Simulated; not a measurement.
**LaPd3 (AuCu3 type): from the first guess to the electronic structure**

What volume does LaPd3 (AuCu3 type) take, and is it a metal or an insulator at this level? The pressure is brought towards zero step by step, and the electronic structure follows.

Method: DFT PBE, scalar-relativistic, plane waves, PAW.

2 further runs of the same task are left out: 2 that didn't finish.

## (1) Starting point

Symmetry: Pm-3m, No. 221, cubic system. The conventional cell has a = 4.242 Å, b = 4.242 Å, c = 4.242 Å, α = 90.00°, β = 90.00°, γ = 90.00°. La (site symmetry m-3m) is surrounded by 12 Pd at 3.00 Å. Pd (site symmetry 4/mmm) has 4 La at 3.00 Å and 8 Pd at 3.00 Å as nearest neighbours.

Structure file:

```xyz
4
Lattice="4.2420 0.0000 0.0000 0.0000 4.2420 0.0000 0.0000 0.0000 4.2420" Properties=species:S:1:pos:R:3 pbc="T T T"
La    0.0000    0.0000    0.0000
Pd    0.0000    2.1210    2.1210
Pd    2.1210    2.1210    0.0000
Pd    2.1210    0.0000    2.1210
```

## (2) The first run

File input.yaml:

```yaml
crystal:
  lattice:
    - [4.2420454856, 0.0, 0.0]
    - [0.0, 4.2420454856, 0.0]
    - [0.0, 0.0, 4.2420454856]
  atoms:
    - { symbol: La, position: [0.0, 0.0, 0.0] }
    - { symbol: Pd, position: [0.0, 0.5, 0.5] }
    - { symbol: Pd, position: [0.5, 0.5, 0.0] }
    - { symbol: Pd, position: [0.5, 0.0, 0.5] }
basis:
  ecutwfc: 420
  ecutrho_ratio: 4
kpoints:
  mp_grid: { grid: [8, 8, 8] }
hamiltonian:
  xc: pbe
scf:
  occupations: { method: gaussian, width: 0.05 }
output:
  forces: true
  stress: true
  eigenvalues: true
```

Launch:

```sh
$ dft run input.yaml --threads 2 --pin off --max-ram 2662MiB --backend cpu --events-out ev --progress --plain --runs-dir out
```

Output (excerpt; [...] marks lines left out):

```text
Warning: RAYON_NUM_THREADS=2 ignored (pool sized by the plan → 2); use --threads N
[...]
Pseudopotentials: kind: paw
Pseudopotential: La, paw, valence charge 11, recommended cutoff 420 eV (normal), La.paw
Pseudopotential: Pd, paw, valence charge 18, recommended cutoff 420 eV (normal), Pd.paw
Functional definition: PBE
[...]
Crystal: 4 atoms, lattice volume = 76.335 Å³
Basis set: ecut = 420 eV, 1503 PW (Γ), exchange–correlation on 60×60×60 points (8 copies of the dense FFT grid, shifted against one another)
Bands: 39, of which v1, the nominal top of the filled ones, is band 33 counted from 1 (32 counted from 0)
Symmetry: 48 space group operations
Space group: Pm-3m (ITA 221), of the structure as read, at distance tolerance 4.2e-5 Å
k-points: 35 of 512
[...]
SCF iter   1: F=—  HF=-27171.839272 eV  |F-HF|=—  |Δ(HF+E_count)|=         —  Δρ=1.16e-3  dr2=6.17e-4  ethr=1.77e-3  ⟨swp⟩=4.5  Hψ=4676  notcnv=0
[...]
SCF iter   6: F=-27171.839392 eV  HF=-27171.839392 eV  |F-HF|=3.85e-9  |Δ(HF+E_count)|=   5.58e-9  Δρ=3.81e-6  dr2=1.00e-8  ethr=9.61e-11  ⟨swp⟩=6.2  Hψ=5604  notcnv=0
[...]
SCF converged after 6 iterations
Free energy (F): -27171.839392 eV
[...]
E sigma→0 (E₀):  -27171.838571 eV
Entropy (-TS):   -0.001643 eV (-0.411 meV/atom)
Fermi energy:    16.443259 eV
[...]
--- Forces (eV/Å), atoms counted from 1 ---
  atom   1  La    -0.00000000     0.00000000     0.00000000
  atom   2  Pd     0.00000000    -0.00000000    -0.00000000
  atom   3  Pd     0.00000000     0.00000000    -0.00000000
  atom   4  Pd     0.00000000    -0.00000000     0.00000000
[...]
--- Stress (GPa, compression-positive) ---
       -0.927921      -0.000000       0.000000
       -0.000000      -0.927921       0.000000
        0.000000       0.000000      -0.927921
  P = ⅓ Tr σ = -0.9279 GPa (-9.279 kbar)
--- Band table (eV; the first three rows and the last of 35) ---
[...]
```

Wall time 5 s (2 threads of Arm Neoverse N1, shared host); peak memory 0.39 GiB.

Read off: volume 19.084 Å³/atom, pressure -0.93 GPa, no gap.

## (3) Stepping to 18.966 Å³/atom

input.yaml: that of step 2 with these lines changed.

```diff
@@ -2,5 +2,5 @@
   lattice:
-    - [4.2420454856, 0.0, 0.0]
-    - [0.0, 4.2420454856, 0.0]
-    - [0.0, 0.0, 4.2420454856]
+    - [4.2332800862, 0.0, 0.0]
+    - [0.0, 4.2332800862, 0.0]
+    - [0.0, 0.0, 4.2332800862]
   atoms:
```

Launch:

```sh
$ dft run input.yaml --threads 2 --pin off --max-ram 2662MiB --backend cpu --events-out ev --progress --plain --runs-dir out
```

Output (excerpt; [...] marks lines left out):

```text
Warning: RAYON_NUM_THREADS=2 ignored (pool sized by the plan → 2); use --threads N
[...]
Pseudopotentials: kind: paw
Pseudopotential: La, paw, valence charge 11, recommended cutoff 420 eV (normal), La.paw
Pseudopotential: Pd, paw, valence charge 18, recommended cutoff 420 eV (normal), Pd.paw
Functional definition: PBE
[...]
Crystal: 4 atoms, lattice volume = 75.863 Å³
Basis set: ecut = 420 eV, 1503 PW (Γ), exchange–correlation on 60×60×60 points (8 copies of the dense FFT grid, shifted against one another)
Bands: 39, of which v1, the nominal top of the filled ones, is band 33 counted from 1 (32 counted from 0)
Symmetry: 48 space group operations
Space group: Pm-3m (ITA 221), of the structure as read, at distance tolerance 4.2e-5 Å
k-points: 35 of 512
[...]
SCF iter   1: F=—  HF=-27171.841063 eV  |F-HF|=—  |Δ(HF+E_count)|=         —  Δρ=1.17e-3  dr2=6.03e-4  ethr=1.77e-3  ⟨swp⟩=4.5  Hψ=4673  notcnv=0
[...]
SCF iter   6: F=-27171.841166 eV  HF=-27171.841166 eV  |F-HF|=1.94e-9  |Δ(HF+E_count)|=   2.71e-9  Δρ=3.92e-6  dr2=1.01e-8  ethr=1.22e-10  ⟨swp⟩=6.1  Hψ=5589  notcnv=0
[...]
SCF converged after 6 iterations
Free energy (F): -27171.841166 eV
[...]
E sigma→0 (E₀):  -27171.840355 eV
Entropy (-TS):   -0.001622 eV (-0.406 meV/atom)
Fermi energy:    16.571121 eV
[...]
--- Forces (eV/Å), atoms counted from 1 ---
  atom   1  La    -0.00000000     0.00000000    -0.00000000
  atom   2  Pd     0.00000000     0.00000000     0.00000000
  atom   3  Pd     0.00000000     0.00000000     0.00000000
  atom   4  Pd     0.00000000    -0.00000000    -0.00000000
[...]
--- Stress (GPa, compression-positive) ---
       -0.269502       0.000000       0.000000
       -0.000000      -0.269502       0.000000
       -0.000000       0.000000      -0.269502
  P = ⅓ Tr σ = -0.2695 GPa (-2.695 kbar)
--- Band table (eV; the first three rows and the last of 35) ---
[...]
```

Run time: 4.8 s. Hardware: 2 threads of Arm Neoverse N1, shared host; peak memory 0.39 GiB.

This gives: volume 18.966 Å³/atom, pressure -0.27 GPa, a metal on this mesh.

## (4) Stepping to 18.919 Å³/atom

input.yaml: that of step 3 with these lines changed.

```diff
@@ -2,5 +2,5 @@
   lattice:
-    - [4.2332800862, 0.0, 0.0]
-    - [0.0, 4.2332800862, 0.0]
-    - [0.0, 0.0, 4.2332800862]
+    - [4.2297667824, 0.0, 0.0]
+    - [0.0, 4.2297667824, 0.0]
+    - [0.0, 0.0, 4.2297667824]
   atoms:
```

Launch:

```sh
$ dft run input.yaml --threads 2 --pin off --max-ram 2662MiB --backend cpu --events-out ev --progress --plain --runs-dir out
```

Output (excerpt; [...] marks lines left out):

```text
Warning: RAYON_NUM_THREADS=2 ignored (pool sized by the plan → 2); use --threads N
[...]
Pseudopotentials: kind: paw
Pseudopotential: La, paw, valence charge 11, recommended cutoff 420 eV (normal), La.paw
Pseudopotential: Pd, paw, valence charge 18, recommended cutoff 420 eV (normal), Pd.paw
Functional definition: PBE
[...]
Crystal: 4 atoms, lattice volume = 75.674 Å³
Basis set: ecut = 420 eV, 1419 PW (Γ), exchange–correlation on 60×60×60 points (8 copies of the dense FFT grid, shifted against one another)
Bands: 39, of which v1, the nominal top of the filled ones, is band 33 counted from 1 (32 counted from 0)
Symmetry: 48 space group operations
Space group: Pm-3m (ITA 221), of the structure as read, at distance tolerance 4.2e-5 Å
k-points: 35 of 512
[...]
SCF iter   1: F=—  HF=-27171.841187 eV  |F-HF|=—  |Δ(HF+E_count)|=         —  Δρ=1.17e-3  dr2=6.01e-4  ethr=1.77e-3  ⟨swp⟩=4.5  Hψ=4672  notcnv=0
[...]
SCF iter   6: F=-27171.841343 eV  HF=-27171.841343 eV  |F-HF|=1.60e-9  |Δ(HF+E_count)|=   7.80e-9  Δρ=4.00e-6  dr2=1.05e-8  ethr=1.39e-10  ⟨swp⟩=6.2  Hψ=5627  notcnv=0
[...]
SCF converged after 6 iterations
Free energy (F): -27171.841343 eV
[...]
E sigma→0 (E₀):  -27171.840535 eV
Entropy (-TS):   -0.001615 eV (-0.404 meV/atom)
Fermi energy:    16.622717 eV
[...]
--- Forces (eV/Å), atoms counted from 1 ---
  atom   1  La    -0.00000000     0.00000000     0.00000000
  atom   2  Pd     0.00000000     0.00000000     0.00000000
  atom   3  Pd     0.00000000    -0.00000000     0.00000000
  atom   4  Pd     0.00000000    -0.00000000    -0.00000000
[...]
--- Stress (GPa, compression-positive) ---
       -0.000186      -0.000000       0.000000
        0.000000      -0.000186       0.000000
        0.000000       0.000000      -0.000186
  P = ⅓ Tr σ = -0.0002 GPa (-0.002 kbar)
--- Band table (eV; the first three rows and the last of 35) ---
[...]
```

It took 4.9 s on 2 threads of Arm Neoverse N1, shared host; peak memory 0.39 GiB.

This gives: volume 18.919 Å³/atom, pressure 0.00 GPa, no gap.

## (5) The way to zero pressure

| step | level | mesh | relaxed | volume (Å³/atom) | pressure (GPa) |
| --- | --- | --- | --- | --- | --- |
| 2 | PBE | 8×8×8 | nothing | 19.084 | -0.93 |
| 3 | PBE | 8×8×8 | nothing | 18.966 | -0.27 |
| 4 | PBE | 8×8×8 | nothing | 18.919 | 0.00 |

The cell before and after:

| cell as typed | before | after | change |
| --- | --- | --- | --- |
| a (Å) | 4.242 | 4.230 | -0.3 % |
| b (Å) | 4.242 | 4.230 | -0.3 % |
| c (Å) | 4.242 | 4.230 | -0.3 % |
| volume (Å³/atom) | 19.084 | 18.919 | -0.9 % |
| shortest distance (Å) | 3.000 | 2.991 | -0.3 % |
| space group | Pm-3m | Pm-3m | same |

(Part 1 of 2 ends here.)
